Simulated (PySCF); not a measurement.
# IrF4: ligand-field states, part 2 of 3

PySCF 2.14.0. Atoms count from 0.

## Step 5: Ligand-field states: state-averaged CASSCF (angle to the S4 axis at 60°)

Job settings and geometry (Å):

```
{"job": {"kind": "lf", "basis": {"metal": "x2c-TZVPall", "ligand": "x2c-SVPall"}, "nevpt": true, "reuse": true}, "charge": 0, "metal": "Ir", "open_shell": "d5"}
Ir     0.000000     0.000000     0.000000
F      1.105332     1.105332     0.902500
F     -1.105332    -1.105332     0.902500
F     -1.105332     1.105332    -0.902500
F      1.105332    -1.105332    -0.902500
```

With the program's defaults for keys left out, this is: state-averaged CASSCF of the metal d shell, SC-NEVPT2 on the averaged canonical orbitals, state-interaction spin-orbit coupling.

The log of the run:

```text
basis functions 137, electrons 113, active (5e, 5o)
start from the orbitals of the previous structure
stage 1: DIIS on the effective Fock matrix, level shift 0.30
cycle   1  E = -18221.5517325908  dE = -1.822e+04  max|g| = 2.072e+00
cycle   2  E = -18223.9102700577  dE = -2.359e+00  max|g| = 4.690e-01
cycle   3  E = -18224.0748065504  dE = -1.645e-01  max|g| = 1.367e-01
cycle   4  E = -18224.0924048460  dE = -1.760e-02  max|g| = 7.509e-02
cycle   5  E = -18224.0996627505  dE = -7.258e-03  max|g| = 3.404e-02
cycle   6  E = -18224.1008345769  dE = -1.172e-03  max|g| = 1.366e-02
cycle   7  E = -18224.1011109880  dE = -2.764e-04  max|g| = 6.839e-03
cycle   8  E = -18224.1011755295  dE = -6.454e-05  max|g| = 2.867e-03
cycle   9  E = -18224.1011878027  dE = -1.227e-05  max|g| = 1.484e-03
cycle  10  E = -18224.1011903846  dE = -2.582e-06  max|g| = 7.072e-04
cycle  11  E = -18224.1011909012  dE = -5.166e-07  max|g| = 3.481e-04
cycle  12  E = -18224.1011910179  dE = -1.167e-07  max|g| = 1.671e-04
cycle  13  E = -18224.1011910451  dE = -2.717e-08  max|g| = 7.786e-05
cycle  14  E = -18224.1011910508  dE = -5.672e-09  max|g| = 3.557e-05
cycle  15  E = -18224.1011910520  dE = -1.208e-09  max|g| = 1.582e-05
cycle  16  E = -18224.1011910523  dE = -3.347e-10  max|g| = 6.542e-06
converged average energy = -18224.1011910523

 mult deg   label        CASSCF/cm-1   NEVPT2/cm-1
   2   2   2E                  0.0           0.0
   4   1   4B2              3351.3        4260.8
   4   1   4A2              2289.6        4720.6
   6   1   6A1              1942.0        8366.3
   2   1   2B2              7971.1        8670.6
   4   2   4E               9783.2       11535.4
   2   1   2B1             10814.2       11922.0
   2   1   2A1             12248.0       12140.5
   2   1   2A2             11889.6       13082.8
   2   1   2B2             14246.2       14224.1
   2   1   2A2             17856.5       16105.4
   4   2   4E              13937.4       16410.6
   2   1   2B2             20218.8       18275.4
   4   2   4E              17734.0       18591.9
   2   2   2E              19052.2       19856.7
   2   1   2B1             20471.2       20048.1
   2   1   2A1             21414.9       20497.7
   2   2   2E              21109.5       21530.9
   4   1   4B2             22537.8       24466.1
   4   1   4A1             21511.6       24565.8
   4   1   4B1             22285.0       24752.2
   2   2   2E              24462.5       24865.5
   4   1   4A1             22416.4       25342.7
   2   2   2E              25797.7       26171.4
   4   1   4A1             26817.6       27551.0
   4   1   4B1             28232.1       28319.0
   2   2   2E              29535.9       28841.8
   2   1   2B1             30302.9       30099.6
   2   2   2E              31631.3       30362.4
   2   2   2E              33863.8       31628.7
   2   1   2B2             30847.6       31938.3
   4   1   4A2             32831.9       32348.8
   2   1   2A1             30890.8       32594.0
   2   1   2A1             32972.1       33851.7
   2   1   2A2             34585.7       33951.1
   2   1   2B2             35136.5       34406.9
   2   1   2B1             35347.1       34547.6
   2   1   2A1             37116.1       36447.1
   4   1   4B1             36657.0       37699.8
   4   2   4E              36076.0       37735.4
   2   1   2B1             39388.6       37941.0
   2   2   2E              40200.5       39081.8
   2   1   2A2             39499.0       39382.3
   2   1   2B1             38852.1       39580.4
   2   1   2A1             42726.5       39637.2
   4   2   4E              41765.1       41411.1
   2   1   2A2             44487.3       41880.7
   2   1   2B1             48021.2       43656.0
   2   1   2B2             46549.9       43992.8
   2   1   2A1             46854.1       44222.9
   4   2   4E              44144.9       44799.3
   2   2   2E              45772.4       45601.6
   2   2   2E              46938.5       45606.0
   2   1   2A1             49710.7       46703.8
   2   2   2E              48558.3       47213.1
   4   1   4A2             46985.7       48092.0
   2   2   2E              51177.2       49427.7
   2   1   2B1             52513.1       49992.5
   2   1   2A1             56327.1       51189.8
   2   1   2A2             54354.0       52508.9

spin-orbit levels / cm-1
      0.00  x2  2E 0.62 4A2 0.10 4B2 0.08
   1301.96  x2  2E 0.51 4A2 0.23 4E 0.07
   7777.25  x2  4E 0.27 6A1 0.27 2B2 0.27
   8015.15  x2  4A2 0.48 6A1 0.27 4B2 0.12
   8990.05  x2  4B2 0.83
   9788.26  x2  4B2 0.70 2E 0.15 6A1 0.03
  10234.45  x2  6A1 0.33 4A2 0.28 2E 0.25
  12139.24  x2  6A1 0.32 4E 0.20 4A2 0.15
  13898.57  x2  4E 0.40 4A2 0.27 6A1 0.23
  14068.88  x2  6A1 0.41 2B2 0.25 4A2 0.14
  15133.58  x2  2A1 0.36 4E 0.36 6A1 0.10
  15820.18  x2  2B1 0.52 4E 0.13 2E 0.10
  16372.47  x2  4E 0.39 4E 0.16 2A1 0.13
  17227.37  x2  2A2 0.79 4A1 0.05 4E 0.03
  17695.11  x2  2B2 0.68 4E 0.07 4B1 0.06
  18079.10  x2  2A2 0.36 4E 0.16 4E 0.14
  19557.78  x2  4E 0.39 6A1 0.26 4E 0.13
  20124.83  x2  2B2 0.42 4E 0.13 4E 0.12
  20338.76  x2  4E 0.35 4E 0.19 6A1 0.17
  21380.36  x2  4E 0.34 4E 0.20 4E 0.19
  22284.66  x2  4E 0.37 4E 0.19 4E 0.15
  22339.40  x2  4E 0.48 4E 0.15 2E 0.07
  22664.19  x2  4E 0.44 4E 0.21 2E 0.10
  22847.35  x2  2E 0.34 2B1 0.24 4A1 0.13
  23156.70  x2  2E 0.55 4E 0.19 4B1 0.06
  23542.68  x2  2B1 0.20 2E 0.18 4E 0.16
  23949.99  x2  4E 0.24 4E 0.22 2B2 0.13
  24496.47  x2  2A1 0.36 2E 0.22 4E 0.09
  25084.54  x2  2E 0.48 4E 0.23 4A1 0.08
  25125.51  x2  4E 0.53 4E 0.15 2A1 0.06
```

It took 9.1 s on 1 thread of Arm Neoverse V2, shared host; peak memory 0.35 GiB.

Warnings kept with the result: strongly covalent, metal-shell active space is small for this complex.

From this job:

```csv
quantity,value
spin-orbit constant ζ,3425 cm⁻¹
```

Powder susceptibility:

```csv
T (K),χT (cm³ K/mol),μ(eff)
2,0.172,1.17
20,0.183,1.21
100,0.235,1.37
300,0.362,1.70
```

## Step 6: Ligand-field states: state-averaged CASSCF (angle to the S4 axis at 65°)

Job settings and geometry (Å):

```
{"job": {"kind": "lf", "basis": {"metal": "x2c-TZVPall", "ligand": "x2c-SVPall"}, "nevpt": true, "reuse": true}, "charge": 0, "metal": "Ir", "open_shell": "d5"}
Ir     0.000000     0.000000     0.000000
F      1.156746     1.156746     0.762826
F     -1.156746    -1.156746     0.762826
F     -1.156746     1.156746    -0.762826
F      1.156746    -1.156746    -0.762826
```

Method: state-averaged CASSCF of the metal d shell, SC-NEVPT2 on the averaged canonical orbitals, state-interaction spin-orbit coupling.

The log of the run:

```text
basis functions 137, electrons 113, active (5e, 5o)
start from the orbitals of the previous structure
stage 1: DIIS on the effective Fock matrix, level shift 0.30
cycle   1  E = -18223.3351377125  dE = -1.822e+04  max|g| = 3.005e+00
cycle   2  E = -18224.0409202103  dE = -7.058e-01  max|g| = 2.810e-01
cycle   3  E = -18224.0871873481  dE = -4.627e-02  max|g| = 7.818e-02
cycle   4  E = -18224.0921202925  dE = -4.933e-03  max|g| = 2.861e-02
cycle   5  E = -18224.0933548353  dE = -1.235e-03  max|g| = 1.321e-02
cycle   6  E = -18224.0935591751  dE = -2.043e-04  max|g| = 6.286e-03
cycle   7  E = -18224.0936185313  dE = -5.936e-05  max|g| = 3.182e-03
cycle   8  E = -18224.0936326888  dE = -1.416e-05  max|g| = 1.570e-03
cycle   9  E = -18224.0936354529  dE = -2.764e-06  max|g| = 8.343e-04
cycle  10  E = -18224.0936360552  dE = -6.023e-07  max|g| = 4.208e-04
cycle  11  E = -18224.0936362012  dE = -1.459e-07  max|g| = 2.066e-04
cycle  12  E = -18224.0936362309  dE = -2.977e-08  max|g| = 1.003e-04
cycle  13  E = -18224.0936362377  dE = -6.748e-09  max|g| = 4.672e-05
cycle  14  E = -18224.0936362394  dE = -1.666e-09  max|g| = 2.157e-05
cycle  15  E = -18224.0936362398  dE = -4.002e-10  max|g| = 9.815e-06
converged average energy = -18224.0936362398

 mult deg   label        CASSCF/cm-1   NEVPT2/cm-1
   4   1   4B2                 0.0           0.0
   2   2   2E               1439.0         769.3
   4   1   4A2              1592.7        4559.7
   2   1   2A1              9835.7        8818.9
   2   1   2B2             11136.2       10373.4
   2   1   2B1             10477.4       11691.5
   2   1   2A2             11056.8       11791.0
   4   2   4E              10352.9       12180.7
   6   1   6A1              6826.4       13590.7
   2   1   2A2             16089.5       14102.9
   2   1   2B2             15550.6       15606.2
   4   2   4E              17104.6       18060.7
   2   1   2B1             19838.8       18121.0
   2   1   2A1             21079.7       20288.5
   2   2   2E              21339.7       21624.1
   2   1   2B2             23213.3       21762.6
   2   2   2E              20896.9       21951.8
   2   2   2E              24915.7       24945.5
   2   2   2E              27015.0       26325.1
   4   1   4B1             25642.5       27228.6
   4   2   4E              25091.5       27537.6
   4   1   4A1             25773.2       29398.0
   4   1   4B2             27706.2       30105.4
   2   2   2E              30749.8       30495.7
   4   1   4A1             27453.1       30611.7
   4   1   4A1             30796.6       32151.8
   4   1   4B1             32758.6       32918.3
   2   2   2E              35613.4       34079.1
   2   1   2A1             34048.3       34551.1
   2   1   2A2             37070.4       35817.9
   2   1   2B1             34166.4       35942.4
   2   1   2B2             35288.0       36818.8
   2   1   2A1             35709.5       37102.9
   2   1   2B1             38591.2       37608.1
   4   1   4A2             38491.5       38032.4
   2   2   2E              40274.7       38922.6
   2   2   2E              41972.5       39040.3
   2   1   2B2             39440.8       39170.8
   2   1   2A1             40117.8       39617.5
   2   1   2B1             41619.1       40961.2
   4   2   4E              39769.1       41440.8
   2   1   2B1             43855.5       42754.9
   2   1   2A1             45891.2       42909.6
   2   1   2A1             48489.6       44989.4
   2   1   2A2             46238.7       46136.2
   4   1   4B1             44698.2       47302.1
   2   1   2B2             51002.3       47327.6
   2   1   2A2             50057.4       47582.8
   4   2   4E              46953.7       49105.4
   2   1   2B1             54132.6       49867.6
   2   2   2E              49596.2       50321.0
   2   2   2E              51655.8       51023.4
   4   2   4E              53707.7       53865.7
   2   2   2E              56525.1       54855.9
   2   2   2E              57396.0       57347.4
   4   1   4A2             56071.3       57699.9
   2   1   2A1             59520.5       58473.3
   2   1   2B1             60139.6       58735.9
   2   1   2A2             61779.8       59244.6
   2   1   2B2             59015.2       60108.1

spin-orbit levels / cm-1
      0.00  x2  2E 0.51 4B2 0.23 4A2 0.08
   1826.12  x2  2E 0.43 4A2 0.22 4B2 0.16
   5156.11  x2  4B2 0.74 2E 0.08 4A2 0.08
   5975.04  x2  4B2 0.66 4A2 0.12 2E 0.11
   9073.93  x2  4A2 0.50 2E 0.24 6A1 0.10
  10672.96  x2  4A2 0.48 2E 0.22 6A1 0.09
  12116.01  x2  2A1 0.51 4E 0.29 4A2 0.10
  13172.25  x2  2B2 0.30 4E 0.22 6A1 0.16
  13898.37  x2  2B1 0.27 4E 0.26 2B2 0.25
  14546.33  x2  4E 0.38 2A2 0.24 2A2 0.19
  16023.76  x2  2B2 0.28 6A1 0.18 2B1 0.12
  16493.50  x2  2A2 0.66 2A2 0.13 2E 0.05
  17325.54  x2  6A1 0.46 4E 0.16 4E 0.12
  18425.27  x2  6A1 0.43 4E 0.18 4A2 0.13
  18776.83  x2  6A1 0.35 4E 0.16 2B2 0.15
  20122.62  x2  4E 0.42 4E 0.28 2A2 0.14
  20969.11  x2  4E 0.35 2B2 0.16 6A1 0.10
  21068.34  x2  4E 0.42 2A1 0.18 4E 0.17
  21737.40  x2  4E 0.24 2B1 0.18 2B2 0.14
  23206.56  x2  2B1 0.36 2B2 0.14 4E 0.10
  23964.53  x2  4E 0.50 2A2 0.17 4E 0.10
  24641.59  x2  4E 0.57 6A1 0.22 2A1 0.05
  24758.81  x2  4E 0.16 4E 0.15 2B2 0.15
  25246.93  x2  2A1 0.75 4E 0.04 2E 0.04
  25967.70  x2  4E 0.38 6A1 0.12 2B2 0.11
  27044.10  x2  2E 0.57 2E 0.09 2A2 0.07
  27227.55  x2  4E 0.46 2E 0.11 6A1 0.09
  28098.72  x2  2E 0.43 4E 0.10 2E 0.06
  28186.32  x2  2E 0.43 4B1 0.20 2E 0.08
  28592.03  x2  2E 0.39 4A1 0.15 2E 0.15
```

It took 8.8 s on 1 thread of Arm Neoverse V2, shared host; peak memory 0.35 GiB.

Warnings kept with the result: strongly covalent, metal-shell active space is small for this complex; spin Hamiltonian not valid, low-lying orbital states.

Key values:

```csv
quantity,value
spin-orbit constant ζ,3440 cm⁻¹
```

Powder susceptibility:

```csv
T (K),χT (cm³ K/mol),μ(eff)
2,0.215,1.31
20,0.226,1.34
100,0.272,1.48
300,0.388,1.76
```

## Step 7: Ligand-field states: state-averaged CASSCF (angle to the S4 axis at 72°)

Job settings and geometry (Å):

```
{"job": {"kind": "lf", "basis": {"metal": "x2c-TZVPall", "ligand": "x2c-SVPall"}, "nevpt": true, "reuse": true}, "charge": 0, "metal": "Ir", "open_shell": "d5"}
Ir     0.000000     0.000000     0.000000
F      1.213860     1.213860     0.557776
F     -1.213860    -1.213860     0.557776
F     -1.213860     1.213860    -0.557776
F      1.213860    -1.213860    -0.557776
```

Level: state-averaged CASSCF of the metal d shell, SC-NEVPT2 on the averaged canonical orbitals, state-interaction spin-orbit coupling.

The log of the run:

```text
basis functions 137, electrons 113, active (5e, 5o)
start from the orbitals of the previous structure
stage 1: DIIS on the effective Fock matrix, level shift 0.30
cycle   1  E = -18222.6194798616  dE = -1.822e+04  max|g| = 8.278e+00
cycle   2  E = -18223.9732867163  dE = -1.354e+00  max|g| = 4.139e-01
cycle   3  E = -18224.0616494913  dE = -8.836e-02  max|g| = 1.135e-01
cycle   4  E = -18224.0704291757  dE = -8.780e-03  max|g| = 4.606e-02
cycle   5  E = -18224.0736987031  dE = -3.270e-03  max|g| = 2.130e-02
cycle   6  E = -18224.0742184547  dE = -5.198e-04  max|g| = 1.018e-02
cycle   7  E = -18224.0743578260  dE = -1.394e-04  max|g| = 5.091e-03
cycle   8  E = -18224.0743977313  dE = -3.991e-05  max|g| = 2.738e-03
cycle   9  E = -18224.0744059530  dE = -8.222e-06  max|g| = 1.459e-03
cycle  10  E = -18224.0744079733  dE = -2.020e-06  max|g| = 7.033e-04
cycle  11  E = -18224.0744084690  dE = -4.957e-07  max|g| = 3.353e-04
cycle  12  E = -18224.0744085783  dE = -1.093e-07  max|g| = 1.585e-04
cycle  13  E = -18224.0744086047  dE = -2.642e-08  max|g| = 7.371e-05
cycle  14  E = -18224.0744086132  dE = -8.455e-09  max|g| = 3.302e-05
cycle  15  E = -18224.0744086155  dE = -2.339e-09  max|g| = 1.672e-05
cycle  16  E = -18224.0744086162  dE = -6.366e-10  max|g| = 1.255e-05
cycle  17  E = -18224.0744086164  dE = -2.110e-10  max|g| = 8.845e-06
converged average energy = -18224.0744086164

 mult deg   label        CASSCF/cm-1   NEVPT2/cm-1
   4   1   4B2                 0.0           0.0
   2   2   2E               7673.9        7260.7
   2   1   2A1             10767.7        9744.0
   4   1   4A2              5069.8       10385.2
   2   1   2B2             12150.0       11111.2
   4   2   4E               8350.2       12142.3
   2   1   2A2             13205.3       12984.1
   2   1   2B1             14288.8       16716.5
   2   1   2A2             19063.7       19934.1
   2   2   2E              18549.8       20227.7
   2   1   2B1             20878.5       21442.2
   2   2   2E              19422.9       22156.2
   2   1   2B2             20788.3       22352.2
   2   1   2A1             21840.0       23385.7
   2   2   2E              25639.3       24537.3
   6   1   6A1             18336.3       27240.6
   4   2   4E              30771.7       32121.0
   2   1   2A1             32637.7       32898.0
   4   1   4B1             33976.9       35342.0
   2   1   2B1             32352.9       36256.2
   2   2   2E              36064.1       39481.8
   2   2   2E              39927.8       40224.2
   2   1   2B2             40449.4       40776.0
   4   1   4A1             36492.4       42547.3
   2   2   2E              44420.6       43171.9
   4   1   4A1             39052.1       44129.6
   4   1   4B2             39597.7       44372.9
   2   1   2A2             45290.4       44433.7
   4   2   4E              39690.1       44678.3
   4   1   4A1             41261.8       45407.9
   2   1   2B1             47204.8       46188.3
   4   1   4B1             44084.5       46490.4
   2   1   2A1             46059.9       47861.0
   2   1   2B2             46202.6       49581.1
   4   2   4E              48232.7       51853.8
   4   1   4A2             50967.7       52351.8
   2   1   2A1             50265.9       52445.6
   2   1   2B2             50533.6       52592.9
   2   1   2B1             52998.6       54189.6
   2   2   2E              52490.7       54755.9
   2   2   2E              53823.4       54974.7
   2   1   2A1             54934.8       55371.8
   2   1   2B1             56509.2       55996.5
   2   1   2A1             57288.4       56222.0
   2   1   2B2             59497.0       59129.0
   2   1   2A2             59180.4       60445.7
   2   1   2A2             62430.7       61821.3
   2   2   2E              61327.2       62165.7
   2   2   2E              60028.4       62491.7
   4   2   4E              57268.1       63330.8
   4   1   4B1             61189.1       67932.5
   2   1   2B2             66404.3       68938.3
   2   2   2E              67984.1       71169.8
   2   2   2E              72205.9       74822.9
   2   2   2E              76889.1       76067.3
   2   1   2B1             76959.6       76358.0
   2   1   2B1             75324.5       77921.7
   4   1   4A2             74016.6       78088.2
   2   1   2A2             76854.0       78153.9
   2   1   2A1             77781.4       80041.9

spin-orbit levels / cm-1
      0.00  x2  4B2 0.68 2E 0.16 4E 0.05
   1209.81  x2  4B2 0.84 4E 0.07 2E 0.04
   5838.28  x2  2E 0.28 4B2 0.22 2A1 0.17
   6274.03  x2  2E 0.44 4A2 0.30 2B1 0.08
   9868.71  x2  2E 0.38 4E 0.32 2A1 0.23
  11724.46  x2  2B2 0.69 4E 0.16 2E 0.07
  11836.75  x2  4E 0.45 2A2 0.25 4A2 0.19
  12389.40  x2  4A2 0.41 2A1 0.24 2A2 0.09
  13139.55  x2  4E 0.33 4A2 0.31 2B1 0.18
  13972.80  x2  4E 0.46 2E 0.29 4A2 0.09
  16243.24  x2  2A2 0.52 4E 0.28 2A2 0.09
  16255.32  x2  4E 0.54 4A2 0.13 2B2 0.11
  17949.10  x2  4E 0.49 2A1 0.23 4A2 0.15
  20986.09  x2  2E 0.44 2A2 0.23 4E 0.12
  21556.90  x2  2B1 0.49 4E 0.16 2B2 0.06
  23158.81  x2  2E 0.46 2B2 0.22 4E 0.10
  23828.81  x2  2B1 0.67 2E 0.14 2E 0.05
  24319.50  x2  2A2 0.36 2E 0.22 2A1 0.21
  25456.16  x2  2E 0.35 2E 0.25 2B2 0.09
  26065.84  x2  2A1 0.46 2E 0.24 2E 0.14
  26506.69  x2  2E 0.43 2E 0.24 2B2 0.11
  26773.32  x2  2E 0.76 2A2 0.08 2E 0.05
  27395.49  x2  6A1 0.67 4E 0.19 4E 0.04
  27587.55  x2  2B2 0.33 2E 0.32 2E 0.07
  28761.54  x2  6A1 0.67 4E 0.17 4A2 0.03
  29063.63  x2  2E 0.27 6A1 0.22 2A1 0.15
  29230.38  x2  6A1 0.45 2E 0.22 4E 0.13
  33329.89  x2  4E 0.86 2A2 0.04
  35151.01  x2  4E 0.56 6A1 0.22 4B1 0.10
  35217.62  x2  4E 0.39 6A1 0.25 4B1 0.18
```

Wall time 9.2 s (1 thread of Arm Neoverse V2, shared host); peak memory 0.35 GiB.

Warnings kept with the result: strongly covalent, metal-shell active space is small for this complex.

From this job:

```csv
quantity,value
spin-orbit constant ζ,3499 cm⁻¹
```

Powder susceptibility:

```csv
T (K),χT (cm³ K/mol),μ(eff)
2,0.548,2.09
20,0.568,2.13
100,0.657,2.29
300,0.879,2.65
```

(Continued in part 3 of 3.)
